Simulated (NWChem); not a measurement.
```tsv
	SMILES	formula	geometry optimised at
A	c1(C#C)ccccc1	C8H6	PBE0/def2-SVP
B	C(OCC)C	C4H10O	PBE0/def2-SVP
C	FC1=CCC=C1	C5H5F	PBE0/def2-SVP
D	C1=CCCCC1	C6H10	PBE0/def2-SVP
```

Problem. Rank by dipole moment, lowest first, as NWChem gives it at B3LYP/3-21G. Flexible species stand in one conformer each, which need not be the lowest.

Solution. D (0.24 D), A (0.60 D), B (1.20 D), C (1.74 D)
